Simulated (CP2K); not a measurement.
# GFN2-xTB run of C3H5NSSi (SMILES C#C/C(S)=N\[SiH3])

Aim: the vertical electron affinity of C3H5NSSi at GFN2-xTB, from 2 runs. 

The results are computed with CP2K 2026.2.

4 further runs of the same task are left out: 2 that didn't finish, 2 set aside as unsound or not needed.

### 1 Starting point

The species is C3H5NSSi (11 atoms), meant as a singlet with charge 0. SMILES: `C#C/C(S)=N\[SiH3]`. The shape comes from a force field and isn't a relaxed structure. This is one conformer, not always the lowest.

Bond lengths: C1–C2 1.218 Å, C2–C3 1.454 Å, C3–S4 1.634 Å, C3–N5 1.292 Å, N5–Si6 1.731 Å, C1–H7 1.073 Å, S4–H8 1.349 Å, Si6–H9 1.521 Å, Si6–H10 1.470 Å, Si6–H11 1.473 Å. Some angles: C1–C2–C3 178.1°, C2–C3–S4 118.0°, C2–C3–N5 120.2°, S4–C3–N5 121.8°, C3–N5–Si6 125.7°, C2–C1–H7 174.0°, C3–S4–H8 94.8°, N5–Si6–H9 109.3°, N5–Si6–H10 110.3°, N5–Si6–H11 108.2°.

### 2 Energy and gradient at GFN2-xTB

Input file mol.inp:

```
&GLOBAL
  PROJECT mol
  RUN_TYPE ENERGY_FORCE
  PRINT_LEVEL MEDIUM
&END GLOBAL

&FORCE_EVAL
  METHOD QS
  &DFT
    &QS
      METHOD XTB
      EPS_DEFAULT 1.0E-10
      &XTB
        GFN_TYPE TBLITE
        &TBLITE
          METHOD GFN2
        &END TBLITE
        CHECK_ATOMIC_CHARGES F
      &END XTB
    &END QS
    ! isolated system
    &POISSON
      PERIODIC NONE
      POISSON_SOLVER ANALYTIC
    &END POISSON
    &SCF
      SCF_GUESS ATOMIC
      EPS_SCF 1.0E-07
      MAX_SCF 150
      ADDED_MOS 8
      &DIAGONALIZATION
        ALGORITHM STANDARD
      &END DIAGONALIZATION
      &MIXING
        METHOD DIRECT_P_MIXING
        ALPHA 0.4
      &END MIXING
      &SMEAR ON
        METHOD FERMI_DIRAC
        ELECTRONIC_TEMPERATURE [K] 300
      &END SMEAR
    &END SCF
    &PRINT
      &MOMENTS
        PERIODIC F
        REFERENCE COM
        MAX_MOMENT 1
      &END MOMENTS
      &MO ON
        ENERGIES T
        OCCUPATION_NUMBERS T
        NDIGITS 6
        &EACH
          QS_SCF 0
        &END EACH
        ADD_LAST NUMERIC
      &END MO
      &HIRSHFELD OFF
      &END HIRSHFELD
    &END PRINT
  &END DFT
  &SUBSYS
    &CELL
      ABC 20.8 18.6 21.6
      PERIODIC NONE
    &END CELL
    &COORD
      UNIT bohr
      C      1.8664825     1.6351800    -3.8206483
      C      0.1551465     0.9134936    -2.4596675
      C     -1.8676163    -0.0319364    -0.8596364
      S     -4.7195910    -0.1319029    -2.0376917
      N     -1.3834685    -0.8050233     1.4059562
      Si     1.5471188    -0.7481426     2.8582108
      H      3.2490061     2.4356680    -5.0693793
      H     -5.7884201    -1.0780888     0.0735103
      H      1.2976749    -1.7461069     5.5416219
      H      2.5074776     1.8549552     2.9861452
      H      3.2597776    -2.4058103     1.4206961
    &END COORD
    &TOPOLOGY
      &CENTER_COORDINATES
      &END CENTER_COORDINATES
    &END TOPOLOGY
  &END SUBSYS
  &PRINT
    &FORCES ON
    &END FORCES
  &END PRINT
&END FORCE_EVAL
```

Launch:

```console
$ OMP_NUM_THREADS=1 cp2k.psmp -i mol.inp -o mol.out
```

The program printed:

```text
CP2K| version string:                                       CP2K version 2026.2
[...]
 GLOBAL| Method name                                                        CP2K
[...]
 GLOBAL| Run type                                                   ENERGY_FORCE
[...]
                             - Atoms:                                         11
[...]
                             - Spherical basis functions:                     39
[...]
 Number of electrons:                                                         32
[...]
  *** SCF run converged in    21 steps ***
[...]
  Fermi energy:                                                -0.31557001175548
[...]
 TB_DIPOLE| Moment [Debye]         -0.64505050       0.27088068      -0.87787881
 TB_DIPOLE| Derivative [a.u.]       0.00000000       0.00000000       0.00000000
[...]
 ENERGY| Total FORCE_EVAL ( QS ) energy [hartree]            -16.787541246906212
 FORCES| Atomic forces [hartree/bohr]
 FORCES|   Atom     x               y               z               |f|
 FORCES|      1 -1.96125882E-02 -2.78322825E-03  1.13095853E-02   2.28102322E-02
 FORCES|      2  8.01170407E-03  7.43612328E-03 -1.96707533E-02   2.25038190E-02
 FORCES|      3  8.33568340E-02 -9.24332206E-04  3.66501446E-02   9.10628863E-02
 FORCES|      4 -5.94609450E-02 -2.65233434E-03 -2.14777008E-02   6.32766188E-02
 FORCES|      5 -3.03776464E-03  6.35059666E-03 -1.14633451E-02   1.34523742E-02
 FORCES|      6  1.27186095E-03 -6.84209449E-03  1.41048123E-02   1.57282427E-02
 FORCES|      7 -8.62208855E-03 -8.21501169E-03  1.15033381E-02   1.65575848E-02
 FORCES|      8  1.75489161E-03  1.53664372E-03 -3.93234346E-03   4.57211588E-03
 FORCES|      9 -3.33092881E-03  5.46278899E-03 -1.78318531E-02   1.89449766E-02
 FORCES|     10  6.77794190E-05 -2.04769921E-03 -1.09742750E-03   2.32422314E-03
 FORCES|     11 -3.98754913E-04  2.67854753E-03  1.90554305E-03   3.31130135E-03
 FORCES| Sum    -1.01589744E-16  8.54351312E-17 -1.65232411E-16
 FORCES| Total atomic force                                       2.11946661E-16
[...]
```

Wall time 0.3 s (1 thread of Arm Neoverse V1, shared host).

### 3 The doublet anion at the same level

Input file molecule.inp:

```
&global
   project_name molecule
   run_type ENERGY_FORCE
   print_level MEDIUM
&end global

&force_eval
   method QUICKSTEP
   &dft
      charge -1
      multiplicity 2
      uks T
      &qs
         method XTB
         eps_default 1.0E-10
         &xtb
            gfn_type TBLITE
            &tblite
               method GFN2
            &end tblite
            check_atomic_charges F
         &end xtb
      &end qs
      &poisson
         periodic NONE
         poisson_solver ANALYTIC
      &end poisson
      &scf
         scf_guess ATOMIC
         eps_scf 1.0E-07
         max_scf 150
         added_mos 2
         &diagonalization
            algorithm STANDARD
         &end diagonalization
         &mixing
            method DIRECT_P_MIXING
            alpha 0.4
         &end mixing
         &smear ON
            method FERMI_DIRAC
            electronic_temperature [K] 300
         &end smear
      &end scf
      &print
         &moments
            periodic F
            reference COM
            max_moment 1
         &end moments
         &mo ON
            energies T
            occupation_numbers T
            ndigits 6
            &each
               qs_scf 0
            &end each
            add_last NUMERIC
         &end mo
         &hirshfeld OFF
         &end hirshfeld
      &end print
   &end dft
   &subsys
      &cell
         abc [angstrom] 20.8 18.6 21.6
         periodic NONE
      &end cell
      &coord
         UNIT bohr
         C      1.8664825     1.6351800    -3.8206483
         C      0.1551465     0.9134936    -2.4596675
         C     -1.8676163    -0.0319364    -0.8596364
         S     -4.7195910    -0.1319029    -2.0376917
         N     -1.3834685    -0.8050233     1.4059562
         Si     1.5471188    -0.7481426     2.8582108
         H      3.2490061     2.4356680    -5.0693793
         H     -5.7884201    -1.0780888     0.0735103
         H      1.2976749    -1.7461069     5.5416219
         H      2.5074776     1.8549552     2.9861452
         H      3.2597776    -2.4058103     1.4206961
      &end coord
      &topology
         &center_coordinates
         &end center_coordinates
      &end topology
   &end subsys
   &print
      &forces ON
      &end forces
   &end print
&end force_eval
```

Launch:

```console
$ OMP_NUM_THREADS=1 cp2k.psmp molecule.inp > molecule.out
```

The program printed:

```text
CP2K| version string:                                       CP2K version 2026.2
[...]
 GLOBAL| Method name                                                        CP2K
[...]
 GLOBAL| Run type                                                   ENERGY_FORCE
[...]
                             - Atoms:                                         11
[...]
                             - Spherical basis functions:                     39
[...]
 Number of electrons:                                                         17
[...]
  *** SCF run converged in    25 steps ***
[...]
  Fermi energy:                                                -0.06719967677455
[...]
 TB_DIPOLE| Moment [Debye]         -2.01403391      -0.08543173      -0.62090562
 TB_DIPOLE| Derivative [a.u.]       0.00000000       0.00000000       0.00000000
[...]
 ENERGY| Total FORCE_EVAL ( QS ) energy [hartree]            -16.965098952486237
 FORCES| Atomic forces [hartree/bohr]
 FORCES|   Atom     x               y               z               |f|
 FORCES|      1  1.68113314E-03  3.49671443E-03 -7.24674881E-03   8.22001148E-03
 FORCES|      2 -3.13759328E-02 -7.68339804E-03  7.10554255E-03   3.30752551E-02
 FORCES|      3  1.14735846E-01  3.26344668E-02 -3.20759922E-02   1.23524054E-01
 FORCES|      4 -8.12436226E-02 -5.20880193E-03 -2.75074630E-02   8.59320566E-02
 FORCES|      5  2.93520669E-02 -1.96043072E-02  7.18205934E-02   8.00254356E-02
 FORCES|      6 -4.42565778E-02 -5.50857242E-03 -1.29732069E-02   4.64466700E-02
 FORCES|      7 -7.92849765E-03 -6.21476284E-03  1.17151439E-02   1.54508559E-02
 FORCES|      8  2.62341142E-03  2.44550300E-03 -5.03668380E-03   6.18311864E-03
 FORCES|      9 -6.51143606E-04  3.51798126E-03 -1.11305430E-02   1.16914143E-02
 FORCES|     10  8.21693621E-03  1.51129307E-03  2.25228821E-03   8.65302546E-03
 FORCES|     11  8.84638116E-03  6.13883914E-04  3.07706959E-03   9.38635554E-03
 FORCES| Sum     5.53376789E-16 -3.91396984E-17 -2.68882139E-17
 FORCES| Total atomic force                                       5.55410445E-16
[...]
```

Run time: 0.36 s. Hardware: 1 thread of Arm Neoverse V1, shared host.

### 4 Summary of results

Level: GFN2-xTB.

| quantity | value |
| --- | --- |
| singlet C3H5NSSi: total energy | -16.78754 Eh |
| singlet C3H5NSSi: dipole moment (from atomic charges alone) | 1.12 D |
| singlet C3H5NSSi: HOMO energy | -10.21 eV |
| singlet C3H5NSSi: LUMO energy | -7.71 eV |
| singlet C3H5NSSi: HOMO–LUMO gap | 2.50 eV |
| singlet C3H5NSSi: largest force on an atom | 4.683 eV/Å |
| doublet anion: total energy | -16.96510 Eh |
| doublet anion: HOMO energy (highest over α and β) | -1.97 eV |
| doublet anion: LUMO energy (lowest over α and β) | -1.69 eV |
| doublet anion: largest force on an atom | 6.352 eV/Å |
| vertical electron affinity (to the doublet anion) | 4.832 eV |

At fixed nuclei the extra electron is bound by 4.83 eV (466 kJ/mol). The largest force (singlet C3H5NSSi) is 4.68 eV/Å: the shape isn't a stationary point for this species at this level. A minimal valence basis can't be trusted even for the sign of an electron affinity. xTB total energies overstate such differences by several eV unless an empirical shift is taken off; none is applied here. The dipole (singlet C3H5NSSi) comes from point charges on the atoms alone, without atomic dipoles, so it is partial.
